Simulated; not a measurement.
**RaGe2 (MoSi2 type): response to moved atoms and strain**

How does RaGe2 (MoSi2 type) push back when it is distorted? Each run changes the relaxed cell in one way. The cell was built by placing the elements on the sites of a structure type; the runs don't test whether it is the stable form.

Computed with an electronic-structure code (DFT PBE, scalar-relativistic, plane waves, PAW, unless a step's input says otherwise).

## Step 1: The structure to begin with

It takes space group I4/mmm (No. 139, tetragonal). The conventional cell has a = 3.744 Å, b = 3.744 Å, c = 12.038 Å, α = 90.00°, β = 90.00°, γ = 90.00°. Around Ra (site symmetry 4/mmm) lie 10 Ge at 3.51 to 3.65 Å and 4 Ra at 3.74 Å. Around Ge (site symmetry 4mm) lie 4 Ge at 2.83 Å.

Coordinates:

```cif
data_structure
_symmetry_space_group_name_H-M 'P 1'
_symmetry_Int_Tables_number 1
_cell_length_a 6.5752
_cell_length_b 6.5752
_cell_length_c 6.5752
_cell_angle_alpha 146.920
_cell_angle_beta 146.920
_cell_angle_gamma 47.482
_cell_volume 84.35
loop_
_atom_site_label
_atom_site_type_symbol
_atom_site_fract_x
_atom_site_fract_y
_atom_site_fract_z
_atom_site_occupancy
Ra1 Ra 0.00000 0.00000 0.00000 1
Ge1 Ge 0.29175 0.29175 0.00000 1
Ge2 Ge 0.70825 0.70825 0.00000 1
```

This cell comes from an earlier session at PBE: 28.118 Å³/atom at -0.02 GPa, on a 12×12×12 mesh.

The changes: atom 2 (Ge) moved 0.05 Å along x; atom 1 (Ra) moved 0.08 Å along y; strain e4 = +0.03, atoms carried along; strain e1 = +0.01, atoms carried along.

## Step 2: Atom 2 (Ge) moved 0.05 Å along x

input.yaml reads:

```yaml
crystal:
  lattice:
    - [-1.8718358261, 1.8718358261, 6.0187726783]
    - [1.8718358261, -1.8718358261, 6.0187726783]
    - [1.8718358261, 1.8718358261, -6.0187726783]
  atoms:
    - { symbol: Ra, position: [0.0, 0.0, 0.0] }
    - { symbol: Ge, position: [0.2917504728, 0.305106345, 0.0133558722] }
    - { symbol: Ge, position: [0.7082495272, 0.7082495272, 0.0] }
basis:
  ecutwfc: 600
  ecutrho_ratio: 5
kpoints:
  mp_grid: { grid: [12, 12, 12] }
hamiltonian:
  xc: pbe
scf:
  occupations: { method: gaussian, width: 0.05 }
output:
  forces: true
  stress: true
  eigenvalues: true
```

The program printed, shortened:

```text
Warning: RAYON_NUM_THREADS=2 ignored (pool sized by the plan → 2); use --threads N
[...]
Pseudopotentials: kind: paw
Pseudopotential: Ra, paw, valence charge 20, recommended cutoff 540 eV (normal), Ra.paw
Pseudopotential: Ge, paw, valence charge 14, recommended cutoff 420 eV (normal), Ge.paw
Functional definition: PBE
[...]
Crystal: 3 atoms, lattice volume = 84.354 Å³
Basis set: ecut = 600 eV, 2809 PW (Γ), FFT grids on a1+a3, a2+a3, a3, exchange–correlation on 72×72×120 points (8 copies of the dense FFT grid, shifted against one another)
Bands: 29, of which v1, the nominal top of the filled ones, is band 24 counted from 1 (23 counted from 0)
Symmetry: 2 space group operations
Space group: Cm (ITA 8), of the structure as read, at distance tolerance 4.4e-5 Å
k-points: 476 of 1728 (time reversal used)
[...]
SCF iter   1: F=—  HF=-23952.815213 eV  |F-HF|=—  |Δ(HF+E_count)|=         —  Δρ=6.88e-2  dr2=2.12e1  ethr=3.10e-3  ⟨swp⟩=10.1  Hψ=76131  notcnv=0
[...]
SCF iter  10: F=-23948.659742 eV  HF=-23948.659742 eV  |F-HF|=1.30e-8  |Δ(HF+E_count)|=   9.71e-9  Δρ=3.55e-6  dr2=1.04e-8  ethr=2.08e-10  ⟨swp⟩=11.8  Hψ=86062  notcnv=0
[...]
SCF converged after 10 iterations
Free energy (F): -23948.659742 eV
[...]
E sigma→0 (E₀):  -23948.659109 eV
Entropy (-TS):   -0.001266 eV (-0.422 meV/atom)
Fermi energy:    11.034802 eV
[...]
--- Forces (eV/Å), atoms counted from 1 ---
  atom   1  Ra     0.02003007     0.00000000     0.00239415
  atom   2  Ge    -0.06525470     0.00000000     0.00069371
  atom   3  Ge     0.04522576     0.00000000    -0.00306876
[...]
--- Stress (GPa, compression-positive) ---
       -0.026790       0.000000       0.196910
        0.000000       0.029291       0.000000
        0.196910       0.000000       0.014653
  P = ⅓ Tr σ = 0.0057 GPa (0.057 kbar)
--- Band table (eV; the first three rows and the last of 476) ---
[...]
```

Wall time 2 min (2 threads of an x86-64 CPU, shared host); peak memory 1.7 GiB.

Read off: volume 28.118 Å³/atom, pressure 0.01 GPa, metallic.

Forces on the atoms, as numbers:

| atom | x (eV/Å) | y (eV/Å) | z (eV/Å) |
| --- | --- | --- | --- |
| Ra1 | 0.020 | 0.000 | 0.002 |
| Ge2 | -0.065 | 0.000 | 0.001 |
| Ge3 | 0.045 | 0.000 | -0.003 |

## Step 3: Atom 1 (Ra) moved 0.08 Å along y

input.yaml, as its differences from that of step 2:

```diff
@@ -6,4 +6,4 @@
   atoms:
-    - { symbol: Ra, position: [0.0, 0.0, 0.0] }
-    - { symbol: Ge, position: [0.2917504728, 0.305106345, 0.0133558722] }
+    - { symbol: Ra, position: [0.0213693955, 0.0, 0.0213693955] }
+    - { symbol: Ge, position: [0.2917504728, 0.2917504728, 0.0] }
     - { symbol: Ge, position: [0.7082495272, 0.7082495272, 0.0] }
```

The program printed, shortened:

```text
Warning: RAYON_NUM_THREADS=2 ignored (pool sized by the plan → 2); use --threads N
[...]
[... 4 set-up lines as earlier in the session ...]
[...]
Crystal: 3 atoms, lattice volume = 84.354 Å³
Basis set: ecut = 600 eV, 2809 PW (Γ), FFT grids on a1+a3, a2+a3, a3, exchange–correlation on 72×72×120 points (8 copies of the dense FFT grid, shifted against one another)
Bands: 29, of which v1, the nominal top of the filled ones, is band 24 counted from 1 (23 counted from 0)
Symmetry: 4 space group operations
Space group: Imm2 (ITA 44), of the structure as read, at distance tolerance 4.4e-5 Å
k-points: 280 of 1728 (time reversal used)
[...]
SCF iter   1: F=—  HF=-23952.816931 eV  |F-HF|=—  |Δ(HF+E_count)|=         —  Δρ=6.88e-2  dr2=2.12e1  ethr=3.10e-3  ⟨swp⟩=10.2  Hψ=44887  notcnv=0
[...]
SCF iter  10: F=-23948.658774 eV  HF=-23948.658774 eV  |F-HF|=1.86e-9  |Δ(HF+E_count)|=   5.45e-9  Δρ=2.65e-6  dr2=7.17e-9  ethr=2.08e-10  ⟨swp⟩=11.8  Hψ=50781  notcnv=0
[...]
SCF converged after 10 iterations
Free energy (F): -23948.658774 eV
[...]
E sigma→0 (E₀):  -23948.658117 eV
Entropy (-TS):   -0.001315 eV (-0.438 meV/atom)
Fermi energy:    11.031585 eV
[...]
--- Forces (eV/Å), atoms counted from 1 ---
  atom   1  Ra     0.00000000    -0.06586509     0.00000000
  atom   2  Ge     0.00000000     0.03293140    -0.00680412
  atom   3  Ge     0.00000000     0.03293140     0.00680412
[...]
--- Stress (GPa, compression-positive) ---
        0.010768       0.000000       0.000000
        0.000000      -0.029856       0.000000
        0.000000       0.000000       0.025692
  P = ⅓ Tr σ = 0.0022 GPa (0.022 kbar)
--- Band table (eV; the first three rows and the last of 280) ---
[...]
```

Run time: 77 s. Hardware: 2 threads of an x86-64 CPU, shared host; peak memory 1.2 GiB.

Result: volume 28.118 Å³/atom, pressure 0.00 GPa, a metal on this mesh.

Forces on the atoms, as numbers:

| atom | x (eV/Å) | y (eV/Å) | z (eV/Å) |
| --- | --- | --- | --- |
| Ra1 | 0.000 | -0.066 | 0.000 |
| Ge2 | 0.000 | 0.033 | -0.007 |
| Ge3 | 0.000 | 0.033 | 0.007 |

## Step 4: Strain e4 = +0.03, atoms carried along

input.yaml reads:

```yaml
crystal:
  lattice:
    - [-1.8718358261, 1.9621174163, 6.0468502157]
    - [1.8718358261, -1.7815542359, 5.9906951409]
    - [1.8718358261, 1.7815542359, -5.9906951409]
  atoms:
    - { symbol: Ra, position: [0.0, 0.0, 0.0] }
    - { symbol: Ge, position: [0.2917504728, 0.2917504728, 0.0] }
    - { symbol: Ge, position: [0.7082495272, 0.7082495272, 0.0] }
basis:
  ecutwfc: 600
  ecutrho_ratio: 5
kpoints:
  mp_grid: { grid: [12, 12, 12] }
hamiltonian:
  xc: pbe
scf:
  occupations: { method: gaussian, width: 0.05 }
output:
  forces: true
  stress: true
  eigenvalues: true
```

The program printed, shortened:

```text
Warning: RAYON_NUM_THREADS=2 ignored (pool sized by the plan → 2); use --threads N
[...]
[... 4 set-up lines as earlier in the session ...]
[...]
Crystal: 3 atoms, lattice volume = 84.335 Å³
Basis set: ecut = 600 eV, 2827 PW (Γ), FFT grids on a1+a3, a2+a3, a3, exchange–correlation on 72×72×120 points (8 copies of the dense FFT grid, shifted against one another)
Bands: 29, of which v1, the nominal top of the filled ones, is band 24 counted from 1 (23 counted from 0)
[... 1 set-up line as earlier in the session ...]
Space group: C2/m (ITA 12), of the structure as read, at distance tolerance 4.4e-5 Å
k-points: 476 of 1728
[...]
SCF iter   1: F=—  HF=-23952.810461 eV  |F-HF|=—  |Δ(HF+E_count)|=         —  Δρ=6.88e-2  dr2=2.11e1  ethr=3.10e-3  ⟨swp⟩=10.0  Hψ=75980  notcnv=0
[...]
SCF iter  10: F=-23948.658911 eV  HF=-23948.658911 eV  |F-HF|=1.73e-9  |Δ(HF+E_count)|=   4.97e-9  Δρ=2.65e-6  dr2=7.24e-9  ethr=2.08e-10  ⟨swp⟩=11.7  Hψ=85879  notcnv=0
[...]
SCF converged after 10 iterations
Free energy (F): -23948.658911 eV
[...]
E sigma→0 (E₀):  -23948.658271 eV
Entropy (-TS):   -0.001279 eV (-0.426 meV/atom)
Fermi energy:    11.035842 eV
[...]
--- Forces (eV/Å), atoms counted from 1 ---
  atom   1  Ra     0.00000000     0.00000000     0.00000000
  atom   2  Ge     0.00000000     0.06202853    -0.00169499
  atom   3  Ge    -0.00000000    -0.06202853     0.00169499
[...]
--- Stress (GPa, compression-positive) ---
        0.044928       0.000000      -0.000000
        0.000000      -0.016446      -0.314148
       -0.000000      -0.314148       0.030612
  P = ⅓ Tr σ = 0.0197 GPa (0.197 kbar)
--- Band table (eV; the first three rows and the last of 476) ---
[...]
```

Run time: 81 s. Hardware: 2 threads of an x86-64 CPU, shared host; peak memory 1.6 GiB.

In short: volume 28.112 Å³/atom, pressure 0.02 GPa, a metal on this mesh.

Forces on the atoms, as numbers:

| atom | x (eV/Å) | y (eV/Å) | z (eV/Å) |
| --- | --- | --- | --- |
| Ge2 | 0.000 | 0.062 | -0.002 |
| Ge3 | 0.000 | -0.062 | 0.002 |

## Step 5: Strain e1 = +0.01, atoms carried along

input.yaml, as its differences from that of step 4:

```diff
@@ -2,5 +2,5 @@
   lattice:
-    - [-1.8718358261, 1.9621174163, 6.0468502157]
-    - [1.8718358261, -1.7815542359, 5.9906951409]
-    - [1.8718358261, 1.7815542359, -5.9906951409]
+    - [-1.8905541844, 1.8718358261, 6.0187726783]
+    - [1.8905541844, -1.8718358261, 6.0187726783]
+    - [1.8905541844, 1.8718358261, -6.0187726783]
   atoms:
```

The program printed, shortened:

```text
Warning: RAYON_NUM_THREADS=2 ignored (pool sized by the plan → 2); use --threads N
[...]
[... 4 set-up lines as earlier in the session ...]
[...]
Crystal: 3 atoms, lattice volume = 85.197 Å³
Basis set: ecut = 600 eV, 2829 PW (Γ), FFT grids on a1+a3, a2+a3, a3, exchange–correlation on 72×72×120 points (8 copies of the dense FFT grid, shifted against one another)
Bands: 29, of which v1, the nominal top of the filled ones, is band 24 counted from 1 (23 counted from 0)
Symmetry: 8 space group operations
Space group: Immm (ITA 71), of the structure as read, at distance tolerance 4.4e-5 Å
k-points: 280 of 1728
[...]
SCF iter   1: F=—  HF=-23952.748041 eV  |F-HF|=—  |Δ(HF+E_count)|=         —  Δρ=6.80e-2  dr2=2.07e1  ethr=3.10e-3  ⟨swp⟩=10.1  Hψ=44723  notcnv=0
[...]
SCF iter  10: F=-23948.659236 eV  HF=-23948.659236 eV  |F-HF|=2.59e-9  |Δ(HF+E_count)|=  6.55e-10  Δρ=2.82e-6  dr2=7.81e-9  ethr=2.08e-10  ⟨swp⟩=11.7  Hψ=50616  notcnv=0
[...]
SCF converged after 10 iterations
Free energy (F): -23948.659236 eV
[...]
E sigma→0 (E₀):  -23948.658561 eV
Entropy (-TS):   -0.001351 eV (-0.450 meV/atom)
Fermi energy:    10.903562 eV
[...]
--- Forces (eV/Å), atoms counted from 1 ---
  atom   1  Ra     0.00000000     0.00000000     0.00000000
  atom   2  Ge     0.00000000     0.00000000     0.00471316
  atom   3  Ge     0.00000000     0.00000000    -0.00471316
[...]
--- Stress (GPa, compression-positive) ---
       -0.789884       0.000000       0.000000
        0.000000      -0.314581       0.000000
        0.000000       0.000000      -0.083953
  P = ⅓ Tr σ = -0.3961 GPa (-3.961 kbar)
--- Band table (eV; the first three rows and the last of 280) ---
[...]
```

It took 53 s on 2 threads of an x86-64 CPU, shared host; peak memory 1.2 GiB.

In short: volume 28.399 Å³/atom, pressure -0.40 GPa, a metal on this mesh.

## Step 6: The distortions side by side

| change | change of free energy (meV/atom) | largest force (eV/Å) | largest change of stress (GPa) |
| --- | --- | --- | --- |
| atom 2 (Ge) moved 0.05 Å along x | 0.54 | 0.065 | 0.20 |
| atom 1 (Ra) moved 0.08 Å along y | 0.87 | 0.066 | 0.04 |
| strain e4 = +0.03, atoms carried along | 0.82 | 0.062 | 0.31 |
| strain e1 = +0.01, atoms carried along | 0.71 | 0.005 | 0.76 |

Moving atom 2 by 0.05 Å meets a restoring force of 0.065 eV/Å along the move, a force constant of about 1.3 eV/Å². Moving atom 1 by 0.08 Å meets a restoring force of 0.066 eV/Å along the move, a force constant of about 0.8 eV/Å². The strain e4 = +0.03 changes that stress component by -0.31 GPa (compression positive), a ratio of 10 GPa; that is a secant over a finite strain with the atoms carried along, not the elastic constant. The strain e1 = +0.01 changes that stress component by -0.76 GPa (compression positive), a ratio of 76 GPa; that is a secant over a finite strain with the atoms carried along, not the elastic constant. Not one of these changes lowers the energy. For elements this heavy, spin–orbit coupling would shift levels and gaps; it isn't included here.
